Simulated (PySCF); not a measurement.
# One shape, several levels: AlI (iodoaluminum)

We compute a comparison of 6 runs (HF/STO-3G, M06-2X/def2-TZVPPD, M06-L/def2-TZVPPD, r2SCAN/def2-TZVPPD, wB97M-V/def2-TZVPPD, CCSD(T)/def2-TZVPPD) of AlI (iodoaluminum). Input form: a Python script.

The calculation is run with PySCF 2.14.0.

1 further run of the same task is left out (set aside as unsound or not needed).

### 1 The molecule

The species is AlI (2 atoms), meant as a singlet with charge 0. SMILES: `[Al][I]`. The bond length is the measured one.

Bond lengths: Al1–I2 2.537 Å.

### 2 A single-point energy at HF/STO-3G (run 1)

File run.py:

```python
from pyscf import gto, scf

mol = gto.M(
    atom='''
Al       0.000000       0.000000       0.000000
I        0.000000       0.000000       2.537102
''',
    max_memory=1860,
    verbose=3,
    basis='sto-3g',
)

mf = scf.RHF(mol)
mf.conv_tol = 1e-10
mf.kernel()
if not mf.converged:
    mf = mf.newton().run(mf.mo_coeff, mf.mo_occ)

e_tot = mf.e_tot
print(f'total energy: {e_tot:.8f} hartree')
```

Run with:

```bash
$ OMP_NUM_THREADS=1 python run.py
```

The program printed:

```text
converged SCF energy = -7089.74716022623
total energy: -7089.74716023 hartree
```

It took 0.83 s on 1 thread of Arm Neoverse V1, shared host; peak memory 0.12 GiB.

### 3 A single-point energy at M06-2X/def2-TZVPPD (core potential) (run 2)

File job.py:

```python
from pyscf import gto, dft

system = gto.Mole()
system.atom = '''
Al   0.000000   0.000000   0.000000
I    0.000000   0.000000   2.537102
'''
system.max_memory = 1860
system.ecp = {'I': 'def2-svp'}
system.basis = 'def2-tzvppd'
system.charge = 0
system.verbose = 3
system.build()

mf = dft.RKS(system, xc='m06-2x')
mf.grids.level = 5
mf.conv_tol = 1e-10
mf.kernel()
if not mf.converged:
    mf = mf.newton().run(mf.mo_coeff, mf.mo_occ)

e_tot = mf.e_tot
print(f'total energy: {e_tot:.8f} hartree')
```

Run with:

```bash
$ OMP_NUM_THREADS=1 python job.py
```

The program printed:

```text
converged SCF energy = -540.096728144636
total energy: -540.09672814 hartree
```

Wall time 22 s (1 thread of Arm Neoverse V1, shared host); peak memory 0.59 GiB.

Runs 3 to 5 aren't shown in full; the table further down has their settings and results.

### 4 A single-point energy at CCSD(T)/def2-TZVPPD (core potential) (run 6)

File calc.py:

```python
from pyscf import gto, cc

mol = gto.M(
    atom='Al 0.000000 0.000000 0.000000; I 0.000000 0.000000 2.537102',
    ecp={'I': 'def2-svp'},
    basis='def2-tzvppd',
    verbose=3,
    charge=0,
    max_memory=1860,
)

hf = mol.RHF()
hf.conv_tol = 1e-10
hf.kernel()
if not hf.converged:
    hf = hf.newton().run(hf.mo_coeff, hf.mo_occ)

mycc = cc.CCSD(hf, frozen=9)
mycc.kernel()
e_t = mycc.ccsd_t()
e_tot = mycc.e_tot + e_t
print('E(%s) = %.9f' % ('CCSD(T)', e_tot))
```

Run with:

```bash
$ OMP_NUM_THREADS=1 python calc.py
```

The program printed:

```text
converged SCF energy = -538.638400827026
E(CCSD) = -539.1687617577333  E_corr = -0.5303609307071842
CCSD(T) correction = -0.0133035638560026
E(CCSD(T)) = -539.182065322
```

It took 58 s on 1 thread of Arm Neoverse V1, shared host; peak memory 0.74 GiB.

### 5 The series

| run | level | core potential | integration grid | energy (Eh) | dipole moment (D) of the reference | HOMO energy (eV) | LUMO energy (eV) | wall time |
| --- | --- | --- | --- | --- | --- | --- | --- | --- |
| 1 | HF/STO-3G | – | – | -7089.747160 | 5.42 | -5.18 | 8.17 | 0.83 s |
| 2 | M06-2X/def2-TZVPPD (core potential) | def2-svp | 5 | -540.096728 | 2.18 | -7.62 | -1.23 | 22 s |
| 3 | M06-L/def2-TZVPPD (core potential) | def2-svp | 5 | -540.340749 | 1.26 | -5.81 | -2.20 | 23 s |
| 4 | r2SCAN/def2-TZVPPD (core potential) | def2-svp | 5 | -540.271421 | 1.48 | -6.01 | -2.49 | 22 s |
| 5 | wB97M-V/def2-TZVPPD (core potential) | def2-svp | 5 | -540.160226 | 2.14 | -8.60 | -0.21 | 49 s |
| 6 | CCSD(T)/def2-TZVPPD (core potential) | def2-svp | – | -539.182065 | 1.87 | -8.64 | 0.58 | 58 s |

### 6 Summary of results

```
                                          quantity          value
                               run 6: total energy  -539.18207 Eh
       run 6: dipole moment (Hartree–Fock density)         1.87 D
        run 6: HOMO energy (Hartree–Fock orbitals)       -8.64 eV
        run 6: LUMO energy (Hartree–Fock orbitals)        0.58 eV
      run 6: HOMO–LUMO gap (Hartree–Fock orbitals)        9.22 eV
run 6: correlation energy (9 core orbitals frozen)     -543.7 mEh
                             run 6: (T) correction     -13.30 mEh
                              run 6: T1 diagnostic          0.010
```

In words: Over runs 1, 2, 3, 4, 5 the dipole moment (its size) runs from 1.26 D (M06-L/def2-TZVPPD) to 5.42 D (HF/STO-3G). The two ends differ in method and basis and core potential. Over runs 1, 2, 3, 4, 5 the HOMO–LUMO gap runs from 3.52 eV (r2SCAN/def2-TZVPPD) to 13.35 eV (HF/STO-3G). Totals of different functionals can't be ranked against each other. Some runs of one species differ in core potentials or relativity; totals across that change don't compare. In run 1 the basis is minimal, so the values are rough. In run 1 relativity is left out where basis or elements ask for it. All runs together took 2.9 min, the longest 58 s.
